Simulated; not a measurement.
# C4H9BrSi: comparison of dispersion corrections

Aim: a comparison of dispersion corrections, for C4H9BrSi, run from a script. SMILES: Br[SiH]1CCCC1.

Computed with an electronic-structure code, driven from Python. The levels of theory stand in the script.

## Step 1: The system

Bond lengths (14 of 15 bonds, heavy atoms first): Br1–Si2 2.205 Å, Si2–C3 1.910 Å, C3–C4 1.542 Å, C4–C5 1.538 Å, Si2–C6 1.910 Å, C5–C6 1.543 Å, Si2–H7 1.485 Å, C3–H8 1.095 Å, C3–H9 1.094 Å, C4–H10 1.095 Å, C4–H11 1.098 Å, C5–H12 1.098 Å, C5–H13 1.095 Å, C6–H14 1.094 Å. Angles (14 of 30 angles, heavy atoms first): Br1–Si2–C3 110.4°, Br1–Si2–C6 110.2°, C3–Si2–C6 93.5°, Si2–C3–C4 105.0°, C3–C4–C5 108.0°, C4–C5–C6 108.1°, Si2–C6–C5 105.0°, Br1–Si2–H7 114.2°, C3–Si2–H7 112.8°, C6–Si2–H7 113.9°, Si2–C3–H8 108.7°, Si2–C3–H9 112.6°, C4–C3–H8 110.1°, C4–C3–H9 111.6°.

The script holds or builds the structure itself.

## Step 2: Script

The input, run_disp.py:

```python
import warnings

import dft

GEOMETRY = """
Br    2.90340    1.13470   -0.90600
Si    1.35770    0.51520    0.53870
C    -0.30330    1.37140    0.14320
C    -1.12380    0.31380   -0.62250
C    -0.82970   -1.05940    0.00420
C     0.70120   -1.22350    0.09930
H     1.75790    0.66450    1.96080
H    -0.80120    1.62420    1.08530
H    -0.17600    2.28460   -0.44490
H    -2.19270    0.54800   -0.58140
H    -0.83050    0.30400   -1.68050
H    -1.27490   -1.10690    1.00670
H    -1.27030   -1.86860   -0.58750
H     0.97680   -1.96560    0.85380
H     1.10550   -1.53660   -0.86900
"""


def main() -> None:
    warnings.simplefilter("ignore", dft.DeckWarning)

    c4h9brsi = dft.Crystal.molecule()
    for line in GEOMETRY.strip().splitlines():
        symbol, *xyz = line.split()
        c4h9brsi = c4h9brsi.atom(symbol, [float(v) for v in xyz])

    job = c4h9brsi.calculation()
    job = job.basis(gaussian="def2-SVP")
    job = job.accuracy("medium")
    job = job.scf(lower_state_search="off")
    for name in ["pbe0", "r2scan"]:
        for correction in ("d3bj", "d4"):
            summary = job.functional(name, dispersion=correction).run(threads=1, backend="cpu").report
            print(f"{name:8s} {correction:5s} total {summary['free_energy_ev']:.5f} eV, of which dispersion {1000 * summary['dispersion']['energy']['ev']:.2f} meV")


if __name__ == "__main__":
    main()
```

## Step 3: The input behind the calls

The package turns the script's settings into the engine's input (first run):

```yaml
crystal:
  periodic: [false, false, false]
  atoms:
    - { symbol: Br, position_ang: [2.9034, 1.1347, -0.906] }
    - { symbol: Si, position_ang: [1.3577, 0.5152, 0.5387] }
    - { symbol: C, position_ang: [-0.3033, 1.3714, 0.1432] }
    - { symbol: C, position_ang: [-1.1238, 0.3138, -0.6225] }
    - { symbol: C, position_ang: [-0.8297, -1.0594, 0.0042] }
    - { symbol: C, position_ang: [0.7012, -1.2235, 0.0993] }
    - { symbol: H, position_ang: [1.7579, 0.6645, 1.9608] }
    - { symbol: H, position_ang: [-0.8012, 1.6242, 1.0853] }
    - { symbol: H, position_ang: [-0.176, 2.2846, -0.4449] }
    - { symbol: H, position_ang: [-2.1927, 0.548, -0.5814] }
    - { symbol: H, position_ang: [-0.8305, 0.304, -1.6805] }
    - { symbol: H, position_ang: [-1.2749, -1.1069, 1.0067] }
    - { symbol: H, position_ang: [-1.2703, -1.8686, -0.5875] }
    - { symbol: H, position_ang: [0.9768, -1.9656, 0.8538] }
    - { symbol: H, position_ang: [1.1055, -1.5366, -0.869] }
accuracy: medium
basis:
  gaussian:
    orbitals: def2-SVP
hamiltonian:
  xc: pbe0
  dispersion: d3bj
scf:
  lower_state_search: "off"
```

## Step 4: Launch

Command:

```console
> python run_disp.py
```

Standard output:

```text
pbe0     d3bj  total -82190.39021 eV, of which dispersion -381.72 meV
pbe0     d4    total -82190.36047 eV, of which dispersion -351.98 meV
r2scan   d3bj  total -82203.04743 eV, of which dispersion -125.55 meV
r2scan   d4    total -82203.02613 eV, of which dispersion -104.26 meV
```

Wall time 32 s (1 thread of Arm Neoverse V1, shared host); peak memory 0.39 GiB.

## Step 5: What changed from run to run

The engine's inputs for the other runs:

Run 2, against run 1:

```diff
@@ -25 +25 @@
-  dispersion: d3bj
+  dispersion: d4
```

Run 3, against run 1:

```diff
@@ -24 +24 @@
-  xc: pbe0
+  xc: r2scan
```

Run 4, against run 1:

```diff
@@ -24,2 +24,2 @@
-  xc: pbe0
-  dispersion: d3bj
+  xc: r2scan
+  dispersion: d4
```

## Step 6: The engine's runs

One row for each of the 4 runs:

```tsv
run	functional	dispersion	energy (eV)	SCF cycles	CPU time (s)
1	pbe0	d3bj	-82190.3902	19	6.7
2	pbe0	d4	-82190.3605	19	6.8
3	r2scan	d3bj	-82203.0474	19	9
4	r2scan	d4	-82203.0261	19	9.1
```

Totals under unlike functionals or potentials can't be compared directly.

## Step 7: What came out

| quantity | value |
| --- | --- |
| dispersion energy | -381.72 to -104.26 meV |
| runs compared | 4 |

The dispersion term depends on the functional it is damped for, so it isn't a property of the molecule alone. All 4 runs converged. Notes:
- The geometry is a force-field or estimated start, not a minimum of this method, and the basis set is short of its limit. D4 holds the three-body term, and d3bj doesn't.
- A dispersion term here runs with damping parameters fitted for another variant or functional.
- The script silences the warnings on its input, which a real study should read.
